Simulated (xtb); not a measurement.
**C2HBrN2O (SMILES Brc1ncno1) at GFN-FF**

Aim: the energy change on altering one bond length of C2HBrN2O at GFN-FF, from 2 runs. 

Program for the calculation: xtb 6.7.1.

17 further runs of the same task are left out: 17 set aside as unsound or not needed.

## Step 1: The system as given

C2HBrN2O: 7 atoms, total charge 0, spin state singlet. As SMILES, `Brc1ncno1`. Geometry: relaxed at GFN2-xTB.

Bond lengths: Br1–C2 1.835 Å, C2–N3 1.295 Å, N3–C4 1.358 Å, C4–N5 1.298 Å, C2–O6 1.334 Å, N5–O6 1.357 Å, C4–H7 1.069 Å. Angles: Br1–C2–N3 127.6°, Br1–C2–O6 119.1°, N3–C2–O6 113.4°, C2–N3–C4 102.0°, N3–C4–N5 113.6°, C4–N5–O6 105.2°, C2–O6–N5 105.9°, N3–C4–H7 123.1°, N5–C4–H7 123.3°.

## Step 2: Energy and forces at GFN-FF

Contents of xtb.inp:

```
$chrg 0
$spin 0
$end
```

Contents of struc.xyz:

```xyz
7
C2HBrN2O
Br    -2.59410     0.25078     0.92658
C     -0.85965     0.08767     0.35125
N     -0.44264    -0.06789    -0.86538
C      0.90348    -0.12718    -0.69611
N      1.27680    -0.01589     0.54209
O      0.12722     0.12711     1.24847
H      1.58889    -0.25460    -1.50690
```

Launch:

```console
xtb --gff --grad --input xtb.inp -- struc.xyz > xtb.out 2> xtb.err
```

The log of the run, shortened:

```text
* xtb version 6.7.1
[...]
         ::                     SUMMARY                     ::
         :::::::::::::::::::::::::::::::::::::::::::::::::::::
         :: total energy              -1.386976213004 Eh    ::
         :: gradient norm              0.064098373004 Eh/a0 ::
         ::.................................................::
         :: bond energy               -1.447951688002 Eh    ::
         :: angle energy               0.002553857070 Eh    ::
         :: torsion energy             0.000000034502 Eh    ::
         :: repulsion energy           0.104009034930 Eh    ::
         :: electrostat energy        -0.043428548860 Eh    ::
         :: dispersion energy         -0.003670430334 Eh    ::
         :: HB energy                 -0.000000000000 Eh    ::
         :: XB energy                  0.000000000000 Eh    ::
         :: bonded atm energy          0.001511527690 Eh    ::
         :: external energy            0.000000000000 Eh    ::
         :: add. restraining           0.000000000000 Eh    ::
         :: total charge               0.000000000000 e     ::
[...]
molecular dipole:
                 x           y           z       tot (Debye)
 q only:       -0.173      -0.039      -0.454       1.239
           -------------------------------------------------
          | TOTAL ENERGY               -1.386976213004 Eh   |
          | GRADIENT NORM               0.064098373004 Eh/α |
           -------------------------------------------------
########################################################################
[WARNING] Runtime exception occurred
-1- gfnff_setup: Could not read topology file.
########################################################################
[...]
```

Standard error:

```text
normal termination of xtb
```

Wall time 0.017 s (1 thread of Intel Xeon Platinum 8488C (Sapphire Rapids), shared host).

## Step 3: The distorted shape, same level

Contents of geom.xyz:

```xyz
7

Br    -3.14240     0.35271     1.57518
C     -1.40795     0.18960     0.99985
N     -0.99094     0.03404    -0.21678
C      0.35518    -0.02525    -0.04751
N      0.72850     0.08604     1.19069
O     -0.42108     0.22904     1.89707
H      1.58889    -0.25460    -1.50690
```

Launch:

```console
xtb geom.xyz -u 0 --gfnff --grad -P 1 | tee geom.out
```

The log of the run, shortened:

```text
* xtb version 6.7.1
[...]
         ::                     SUMMARY                     ::
         :::::::::::::::::::::::::::::::::::::::::::::::::::::
         :: total energy              -1.125437806073 Eh    ::
         :: gradient norm              0.095310878026 Eh/a0 ::
         ::.................................................::
         :: bond energy               -1.198995711495 Eh    ::
         :: angle energy               0.009121598181 Eh    ::
         :: torsion energy             0.000000026377 Eh    ::
         :: repulsion energy           0.105721612587 Eh    ::
         :: electrostat energy        -0.038446896582 Eh    ::
         :: dispersion energy         -0.003835707827 Eh    ::
         :: HB energy                  0.000000000000 Eh    ::
         :: XB energy                  0.000000000000 Eh    ::
         :: bonded atm energy          0.000997272687 Eh    ::
         :: external energy            0.000000000000 Eh    ::
         :: add. restraining           0.000000000000 Eh    ::
         :: total charge               0.000000000000 e     ::
[...]
molecular dipole:
                 x           y           z       tot (Debye)
 q only:       -0.750       0.056       0.111       1.932
           -------------------------------------------------
          | TOTAL ENERGY               -1.125437806073 Eh   |
          | GRADIENT NORM               0.095310878026 Eh/α |
           -------------------------------------------------
########################################################################
[WARNING] Runtime exception occurred
-1- gfnff_setup: Could not read topology file.
########################################################################
[...]
```

Standard error:

```text
normal termination of xtb
```

Run time: 0.017 s. Hardware: 1 thread of Intel Xeon Platinum 8488C (Sapphire Rapids), shared host.

## Step 4: What came out

At GFN-FF:

```
                                                         quantity          value
                      first shape: steric energy (arbitrary zero)    -1.38698 Eh
                 first shape: dipole moment (from atomic charges)         1.24 D
                                   first shape: dispersion energy   -9.64 kJ/mol
                            first shape: largest force on an atom     1.654 eV/Å
                  distorted shape: steric energy (arbitrary zero)    -1.12544 Eh
             distorted shape: dipole moment (from atomic charges)         1.93 D
                               distorted shape: dispersion energy  -10.07 kJ/mol
                        distorted shape: largest force on an atom     3.229 eV/Å
energy change with the C4–H7 bond stretched from 1.069 to 1.925 Å       7.117 eV
```

What this shows: With the C4–H7 bond stretched from 1.069 to 1.925 Å the energy rises by 7.12 eV (687 kJ/mol). The first shape isn't relaxed at this level, so the change isn't measured from a minimum. The largest force (first shape) is 1.65 eV/Å: the shape isn't a stationary point for this species at this level.
